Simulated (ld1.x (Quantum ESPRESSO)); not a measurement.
# An ultrasoft potential for Cm, from input to tests, part 2 of 2

Task: generate the file, and judge it by its errors in other configurations, its logarithmic derivatives, its ghosts and its cutoff.

ld1.x (Quantum ESPRESSO) 7.5; PBE, scalar-relativistic. Earlier steps stand in the parts before.

## 3. Transferability test

File Cm.test.in:

```
 &input
   title='Cm', zed=96., rel=1, dft='PBE', iswitch=2,
   config='[Rn] 5f7 6d1 7s1.5 7p0.5'
 /
 &test
   file_pseudo='Cm.UPF', nconf=8,
   configts(1)='5f7 6s2 6p6 6d1 7s1.5 7p0.5',
   configts(2)='5f7 6s2 6p6 6d1 7s2 7p0',
   configts(3)='5f7 6s2 6p6 6d1 7s1 7p0',
   configts(4)='5f7 6s2 6p6 6d1 7s0 7p0',
   configts(5)='5f6 6s2 6p6 6d0 7s0 7p0',
   configts(6)='5f7 6s2 6p6 6d1.5 7s1.5 7p0',
   configts(7)='5f7 6s2 6p6 6d1 7s0 7p2',
   configts(8)='5f7 6s2 6p6 6d0 7s0 7p0'
 /
```

Launch:

```console
$ ld1.x < Cm.test.in > Cm.test.out
```

Cm.test.out, the pseudopotential blocks, each with the warnings that came before it:

```text
     ---------------------- Testing the pseudopotential ----------------------

     Cm
     scalar relativistic calculation

     atomic number is 96.00   valence charge is 18.00
     dft =PBE   lsd =0 sic =0 latt =0  beta=0.20 tr2=1.0E-14
     mesh =1295 r(mesh) = 100.54967 xmin = -7.00 dx = 0.01250

     n l     nl             e AE (Ry)        e PS (Ry)    De AE-PS (Ry)
     4 3     5F   1( 7.00)       -0.55895       -0.55891       -0.00004
     1 0     6S   1( 2.00)       -4.17980       -4.17978       -0.00002
     2 1     6P   1( 6.00)       -1.96682       -1.96680       -0.00002
     3 2     6D   1( 1.00)       -0.19279       -0.19278       -0.00001
     2 0     7S   1( 1.50)       -0.36991       -0.36991       -0.00000
     3 1     7P   1( 0.50)       -0.10885       -0.10885       -0.00000

     eps = 5.8E-15  iter = 14

     Etot =  -62451.189727 Ry,  -31225.594864 Ha, -849691.722594 eV
     Etotps =  -191.192630 Ry,     -95.596315 Ha,   -2601.308245 eV

     Ekin =     101.750118 Ry,      50.875059 Ha,    1384.380880 eV
     Encl =    -372.123225 Ry,    -186.061612 Ha,   -5062.994398 eV
     Ehrt =     172.238025 Ry,      86.119012 Ha,    2343.417709 eV
     Ecxc =     -19.559577 Ry,      -9.779788 Ha,    -266.121596 eV
     Epseu=     -73.497971 Ry,     -36.748986 Ha,    -999.990840 eV

     ---------------------- End of pseudopotential test ----------------------

     ---------------------- Testing the pseudopotential ----------------------

     Cm
     scalar relativistic calculation

     atomic number is 96.00   valence charge is 18.00
     dft =PBE   lsd =0 sic =0 latt =0  beta=0.20 tr2=1.0E-14
     mesh =1295 r(mesh) = 100.54967 xmin = -7.00 dx = 0.01250

     n l     nl             e AE (Ry)        e PS (Ry)    De AE-PS (Ry)
     4 3     5F   1( 7.00)       -0.49976       -0.49779       -0.00197
     1 0     6S   1( 2.00)       -4.11977       -4.12190        0.00213
     2 1     6P   1( 6.00)       -1.90726       -1.90801        0.00075
     3 2     6D   1( 1.00)       -0.14747       -0.14732       -0.00015
     2 0     7S   1( 2.00)       -0.33269       -0.33288        0.00019
     3 1     7P   1( 0.00)       -0.08176       -0.08176       -0.00000

     eps = 1.8E-15  iter = 21

     Etot =  -62451.317564 Ry,  -31225.658782 Ha, -849693.461907 eV
     Etotps =  -191.320600 Ry,     -95.660300 Ha,   -2603.049371 eV
     dEtot_ae =      -0.127837 Ry
     dEtot_ps =      -0.127970 Ry,   Delta E=       0.000133 Ry

     Ekin =     101.756434 Ry,      50.878217 Ha,    1384.466808 eV
     Encl =    -373.214825 Ry,    -186.607413 Ha,   -5077.846382 eV
     Ehrt =     173.271167 Ry,      86.635584 Ha,    2357.474326 eV
     Ecxc =     -19.615647 Ry,      -9.807824 Ha,    -266.884475 eV
     Epseu=     -73.517728 Ry,     -36.758864 Ha,   -1000.259648 eV

     ---------------------- End of pseudopotential test ----------------------

     ---------------------- Testing the pseudopotential ----------------------

     Cm
     scalar relativistic calculation

     atomic number is 96.00   valence charge is 18.00
     dft =PBE   lsd =0 sic =0 latt =0  beta=0.20 tr2=1.0E-14
     mesh =1295 r(mesh) = 100.54967 xmin = -7.00 dx = 0.01250

     n l     nl             e AE (Ry)        e PS (Ry)    De AE-PS (Ry)
     4 3     5F   1( 7.00)       -0.97118       -0.97321        0.00203
     1 0     6S   1( 2.00)       -4.59271       -4.59020       -0.00251
     2 1     6P   1( 6.00)       -2.37968       -2.37869       -0.00099
     3 2     6D   1( 1.00)       -0.57550       -0.57557        0.00008
     2 0     7S   1( 1.00)       -0.72665       -0.72629       -0.00036
     3 1     7P   1( 0.00)       -0.40269       -0.40259       -0.00009

     eps = 6.3E-15  iter = 31

     Etot =  -62450.792676 Ry,  -31225.396338 Ha, -849686.320443 eV
     Etotps =  -190.795441 Ry,     -95.397721 Ha,   -2595.904224 eV
     dEtot_ae =       0.397051 Ry
     dEtot_ps =       0.397188 Ry,   Delta E=      -0.000137 Ry

     Ekin =     101.365815 Ry,      50.682908 Ha,    1379.152176 eV
     Encl =    -364.681901 Ry,    -182.340950 Ha,   -4961.750029 eV
     Ehrt =     165.071541 Ry,      82.535770 Ha,    2245.912726 eV
     Ecxc =     -19.312679 Ry,      -9.656339 Ha,    -262.762378 eV
     Epseu=     -73.238218 Ry,     -36.619109 Ha,    -996.456719 eV

     ---------------------- End of pseudopotential test ----------------------

     Warning: convergence not achieved
     Warning: n=1, l=0 expected 0 nodes, found 1
     ---------------------- Testing the pseudopotential ----------------------

     Cm
     scalar relativistic calculation

     atomic number is 96.00   valence charge is 18.00
     dft =PBE   lsd =0 sic =0 latt =0  beta=0.20 tr2=1.0E-14
     mesh =1295 r(mesh) = 100.54967 xmin = -7.00 dx = 0.01250

     n l     nl             e AE (Ry)        e PS (Ry)    De AE-PS (Ry)
     4 3     5F   1( 7.00)       -1.51824       -1.52185        0.00360
     1 0     6S   1( 2.00)       -5.14254       -5.13789       -0.00466
     2 1     6P   1( 6.00)       -2.92535       -2.92350       -0.00185
     3 2     6D   1( 1.00)       -1.06752       -1.06758        0.00006
     2 0     7S   1( 0.00)       -1.16813       -1.16725       -0.00088
     3 1     7P   1( 0.00)       -0.77348       -0.77312       -0.00036

     eps = 9.7E+01  iter =201

     Etot =  -62449.849555 Ry,  -31224.924777 Ha, -849673.488621 eV
     Etotps =  -189.852451 Ry,     -94.926225 Ha,   -2583.074187 eV
     dEtot_ae =       1.340172 Ry
     dEtot_ps =       1.340179 Ry,   Delta E=      -0.000006 Ry

     Ekin =     100.789257 Ry,      50.394628 Ha,    1371.307698 eV
     Encl =    -354.761763 Ry,    -177.380882 Ha,   -4826.779683 eV
     Ehrt =     156.058035 Ry,      78.029017 Ha,    2123.277731 eV
     Ecxc =     -18.982304 Ry,      -9.491152 Ha,    -258.267408 eV
     Epseu=     -72.955675 Ry,     -36.477837 Ha,    -992.612524 eV

     ---------------------- End of pseudopotential test ----------------------

     Warning: n=4, l=3 expected 0 nodes, found 1
     ---------------------- Testing the pseudopotential ----------------------

     Cm
     scalar relativistic calculation

     atomic number is 96.00   valence charge is 18.00
     dft =PBE   lsd =0 sic =0 latt =0  beta=0.20 tr2=1.0E-14
     mesh =1295 r(mesh) = 100.54967 xmin = -7.00 dx = 0.01250

     n l     nl             e AE (Ry)        e PS (Ry)    De AE-PS (Ry)
     4 3     5F   1( 6.00)       -3.39073       -3.36232       -0.02841  !
     1 0     6S   1( 2.00)       -6.97664       -7.00626        0.02962  !
     2 1     6P   1( 6.00)       -4.64840       -4.66128        0.01289  !
     3 2     6D   1( 0.00)       -2.51788       -2.51414       -0.00375
     2 0     7S   1( 0.00)       -2.38381       -2.39356        0.00975  !
     3 1     7P   1( 0.00)       -1.79160       -1.79593        0.00433

     eps = 4.5E-16  iter = 12

     Etot =  -62445.653841 Ry,  -31222.826920 Ha, -849616.403025 eV
     Etotps =  -185.672487 Ry,     -92.836243 Ha,   -2526.202877 eV
     dEtot_ae =       5.535886 Ry
     dEtot_ps =       5.520143 Ry,   Delta E=       0.015743 Ry

     Ekin =      95.816227 Ry,      47.908113 Ha,    1303.646174 eV
     Encl =    -321.991383 Ry,    -160.995691 Ha,   -4380.915945 eV
     Ehrt =     128.709140 Ry,      64.354570 Ha,    1751.177056 eV
     Ecxc =     -17.177101 Ry,      -8.588551 Ha,    -233.706367 eV
     Epseu=     -71.029369 Ry,     -35.514684 Ha,    -966.403795 eV

     ---------------------- End of pseudopotential test ----------------------

     ---------------------- Testing the pseudopotential ----------------------

     Cm
     scalar relativistic calculation

     atomic number is 96.00   valence charge is 18.00
     dft =PBE   lsd =0 sic =0 latt =0  beta=0.20 tr2=1.0E-14
     mesh =1295 r(mesh) = 100.54967 xmin = -7.00 dx = 0.01250

     n l     nl             e AE (Ry)        e PS (Ry)    De AE-PS (Ry)
     4 3     5F   1( 7.00)       -0.47073       -0.47180        0.00107
     1 0     6S   1( 2.00)       -4.08909       -4.08793       -0.00117
     2 1     6P   1( 6.00)       -1.87956       -1.87917       -0.00039
     3 2     6D   1( 1.50)       -0.13271       -0.13278        0.00007
     2 0     7S   1( 1.50)       -0.32241       -0.32229       -0.00012
     3 1     7P   1( 0.00)       -0.07908       -0.07906       -0.00001

     eps = 7.1E-15  iter = 20

     Etot =  -62451.223931 Ry,  -31225.611966 Ha, -849692.187964 eV
     Etotps =  -191.226805 Ry,     -95.613402 Ha,   -2601.773225 eV
     dEtot_ae =      -0.034204 Ry
     dEtot_ps =      -0.034175 Ry,   Delta E=      -0.000029 Ry

     Ekin =     101.418086 Ry,      50.709043 Ha,    1379.863353 eV
     Encl =    -373.750937 Ry,    -186.875468 Ha,   -5085.140547 eV
     Ehrt =     173.744733 Ry,      86.872366 Ha,    2363.917518 eV
     Ecxc =     -19.662808 Ry,      -9.831404 Ha,    -267.526135 eV
     Epseu=     -72.975879 Ry,     -36.487939 Ha,    -992.887414 eV

     ---------------------- End of pseudopotential test ----------------------

     ---------------------- Testing the pseudopotential ----------------------

     Cm
     scalar relativistic calculation

     atomic number is 96.00   valence charge is 18.00
     dft =PBE   lsd =0 sic =0 latt =0  beta=0.20 tr2=1.0E-14
     mesh =1295 r(mesh) = 100.54967 xmin = -7.00 dx = 0.01250

     n l     nl             e AE (Ry)        e PS (Ry)    De AE-PS (Ry)
     4 3     5F   1( 7.00)       -0.72047       -0.72368        0.00321
     1 0     6S   1( 2.00)       -4.34428       -4.34028       -0.00400
     2 1     6P   1( 6.00)       -2.12867       -2.12721       -0.00146
     3 2     6D   1( 1.00)       -0.31228       -0.31247        0.00019
     2 0     7S   1( 0.00)       -0.46252       -0.46201       -0.00051
     3 1     7P   1( 2.00)       -0.17553       -0.17547       -0.00006

     eps = 8.2E-15  iter = 35

     Etot =  -62450.778151 Ry,  -31225.389076 Ha, -849686.122817 eV
     Etotps =  -190.781206 Ry,     -95.390603 Ha,   -2595.710547 eV
     dEtot_ae =       0.411576 Ry
     dEtot_ps =       0.411423 Ry,   Delta E=       0.000153 Ry

     Ekin =     101.840143 Ry,      50.920071 Ha,    1385.605731 eV
     Encl =    -369.132907 Ry,    -184.566454 Ha,   -5022.309059 eV
     Ehrt =     169.485609 Ry,      84.742805 Ha,    2305.969189 eV
     Ecxc =     -19.437134 Ry,      -9.718567 Ha,    -264.455682 eV
     Epseu=     -73.536917 Ry,     -36.768459 Ha,   -1000.520726 eV

     ---------------------- End of pseudopotential test ----------------------

     Warning: convergence not achieved
     ---------------------- Testing the pseudopotential ----------------------

     Cm
     scalar relativistic calculation

     atomic number is 96.00   valence charge is 18.00
     dft =PBE   lsd =0 sic =0 latt =0  beta=0.20 tr2=1.0E-14
     mesh =1295 r(mesh) = 100.54967 xmin = -7.00 dx = 0.01250

     n l     nl             e AE (Ry)        e PS (Ry)    De AE-PS (Ry)
     4 3     5F   1( 7.00)       -2.25652       -2.26021        0.00369
     1 0     6S   1( 2.00)       -5.88739       -5.88336       -0.00404
     2 1     6P   1( 6.00)       -3.64947       -3.64758       -0.00190
     3 2     6D   1( 0.00)       -1.69873       -1.69849       -0.00025
     2 0     7S   1( 0.00)       -1.71064       -1.70977       -0.00087
     3 1     7P   1( 0.00)       -1.22140       -1.22091       -0.00049

     eps = 5.9E-14  iter =201

     Etot =  -62448.472429 Ry,  -31224.236214 Ha, -849654.751864 eV
     Etotps =  -188.474819 Ry,     -94.237410 Ha,   -2564.330549 eV
     dEtot_ae =       2.717299 Ry
     dEtot_ps =       2.717811 Ry,   Delta E=      -0.000512 Ry

     Ekin =     101.298872 Ry,      50.649436 Ha,    1378.241366 eV
     Encl =    -341.351382 Ry,    -170.675691 Ha,   -4644.322155 eV
     Ehrt =     144.562811 Ry,      72.281405 Ha,    1966.877242 eV
     Ecxc =     -18.388285 Ry,      -9.194143 Ha,    -250.185364 eV
     Epseu=     -74.596835 Ry,     -37.298417 Ha,   -1014.941640 eV

     ---------------------- End of pseudopotential test ----------------------
```

1 test gave no usable energy difference (5f7 6s2 6p6 6d1 7s0 7p0).

Energies count from the reference configuration 5f7 6s2 6p6 6d1 7s1.5 7p0.5; the error is all-electron less pseudo. A star marks tests that logged a warning.

```csv
valence configuration,charge,ΔE all-electron (eV),error AE − PS (meV)
5f7 6s2 6p6 6d1 7s2 7p0,0,-1.739,+1.8
5f7 6s2 6p6 6d1 7s1 7p0,+1,5.402,-1.9
5f6 6s2 6p6 6d0 7s0 7p0 *,+4,75.320,+214
5f7 6s2 6p6 6d1.5 7s1.5 7p0,0,-0.465,-0.4
5f7 6s2 6p6 6d1 7s0 7p2,0,5.600,+2.1
5f7 6s2 6p6 6d0 7s0 7p0 *,+3,36.971,-7.0
```

## 4. Does it scatter like the atom?

Taken from the files of the generation run. The phase is arctan(r·u′/u) with u = r·R, unwrapped, with energies in Ry. A pole is an energy at which the radial function vanishes at the test radius. The pseudo phase is shifted by a multiple of π to meet the all-electron one at the reference energy. Levels narrower than the energy grid can be missing from the poles. The last column is the largest difference on the grid between −1 and +1 Ry.

```tsv
channel	radius (bohr)	reference (Ry)	poles AE	poles PS	window around the reference with phases within 0.05 rad (Ry)	largest difference near zero (rad)
s	4.12	-0.37	-4.17, 0.22, 3.77	-4.17, 0.22, 3.55	below 1.5	0.002
p	4.12	-0.11	-1.95, 1.15	-1.95, 1.14, 4.95	below 2.7	0.000
d	4.12	-0.19	0.04, 2.67	0.04, 2.65	the whole range	0.002
f	4.12	-0.56	-0.55, 1.81	-0.55, 1.81	below 2.9	0.002
```

Phases (rad) along the scan:

```tsv
E (Ry)	s AE	s PS	d AE	d PS
-6.00	1.467	1.467	1.471	1.471
-5.48	1.462	1.462	1.466	1.466
-4.96	1.456	1.456	1.461	1.461
-4.44	1.448	1.448	1.454	1.454
-3.92	-1.702	-1.702	1.446	1.446
-3.40	-1.714	-1.714	1.437	1.437
-2.88	-1.730	-1.730	1.425	1.425
-2.36	-1.752	-1.752	1.408	1.408
-1.84	-1.787	-1.787	1.384	1.384
-1.32	-1.858	-1.858	1.345	1.345
-0.80	-2.108	-2.108	1.252	1.252
-0.28	-4.266	-4.266	0.024	0.024
0.24	-4.720	-4.721	-1.707	-1.707
0.76	-4.861	-4.863	-2.032	-2.033
1.28	-5.071	-5.086	-3.835	-3.851
1.80	-6.429	-6.627	-4.522	-4.527
2.32	-7.575	-7.610	-4.661	-4.664
2.84	-7.745	-7.765	-4.733	-4.737
3.36	-7.816	-7.835	-4.798	-4.803
3.88	-7.863	-7.886	-4.899	-4.907
4.40	-7.904	-7.945	-5.279	-5.295
4.92	-7.954	-8.068	-7.363	-7.331
```

## 5. Cutoff and ghost test in a Bessel basis

This step uses the generator's waves and projectors in a separate script. Basis: spherical Bessel functions vanishing at 20 bohr, q² up to the cutoff; potential fixed at the reference.

All-electron valence levels (Ry): 6s -4.1798, 7s -0.3699, 6p -1.9668, 7p -0.1089, 6d -0.1928, 5f -0.5589. The lowest levels of each channel (Ry) by cutoff; the last column sums, over occupied levels, occupation times the distance from the level at 400 Ry. A positive value at high cutoff is not a bound level.

```tsv
cutoff (Ry)	s #1	s #2	p #1	p #2	d #1	f #1	Σ f·Δε (mRy)
8	-4.0939	-0.3581	-1.9234	-0.0972	-0.1927	0.0778	4914.5
15	-4.1781	-0.3692	-1.9664	-0.1068	-0.1928	0.0778	4466.1
21	-4.1795	-0.3698	-1.9666	-0.1086	-0.1928	0.0777	4460.2
35	-4.1798	-0.3699	-1.9668	-0.1088	-0.1928	0.0770	4452.4
50	-4.1798	-0.3699	-1.9668	-0.1088	-0.1928	-0.3348	1569.6
60	-4.1798	-0.3699	-1.9668	-0.1088	-0.1928	-0.4902	481.8
90	-4.1798	-0.3699	-1.9668	-0.1088	-0.1928	-0.5572	13.2
110	-4.1798	-0.3699	-1.9668	-0.1088	-0.1928	-0.5580	7.4
120	-4.1798	-0.3699	-1.9668	-0.1088	-0.1928	-0.5585	3.6
160	-4.1798	-0.3699	-1.9668	-0.1088	-0.1928	-0.5589	1.3
180	-4.1798	-0.3699	-1.9668	-0.1088	-0.1928	-0.5589	0.8
230	-4.1798	-0.3699	-1.9668	-0.1088	-0.1928	-0.5590	0.3
400	-4.1798	-0.3699	-1.9668	-0.1088	-0.1928	-0.5591	0.0
```

The sum stays within 10 mRy from 110 Ry and within 1 mRy from 180 Ry. The sum leaves out empty levels, which can need more. Ghost test: no level below the all-electron spectrum of its channel (s, p, d, f tested).

## 6. What came out

This closing draws on all 2 parts.

| quantity | value |
| --- | --- |
| cutoffs for 10 and 1 mRy, occupied levels | 110 Ry and 180 Ry |
| bound ghosts | none found |
| largest test error (AE − PS) | +214 meV, for 5f6 6s2 6p6 6d0 7s0 7p0 (one of 3 tests with a warning) (1 test unsolved) |
| largest phase difference near zero energy, channels read | 0.002 rad |
| lowest eigenvalue of the overlap (Bessel basis) | 0.160 (p) |
| density cutoff estimated by the generator | 570 Ry |

**Reading.** The worst unpolarised test, 5f6 6s2 6p6 6d0 7s0 7p0, is off by 214 meV on 75.3 eV; by total energies transferability rates as fair for so large an energy. That test lies far up in energy; among those under 40 eV, nearer to bonding, the largest error is 7.0 meV. Of the tests 1 gave no usable energy difference, which is a warning in itself. By its cutoff, 110 Ry for the looser tolerance, it is hard. The slowest occupied level is 5f: taken alone it needs 120 Ry to come within 1 mRy, against 18 Ry for 7p. It is free of bound ghosts as far as tested. Near zero energy the phases of the channels with partial waves agree within 0.002 rad. These are tests on the free atom; a crystal test is still owed.

Run time: the run behind this took 4.4 s (wall time) on one thread (processor not recorded).
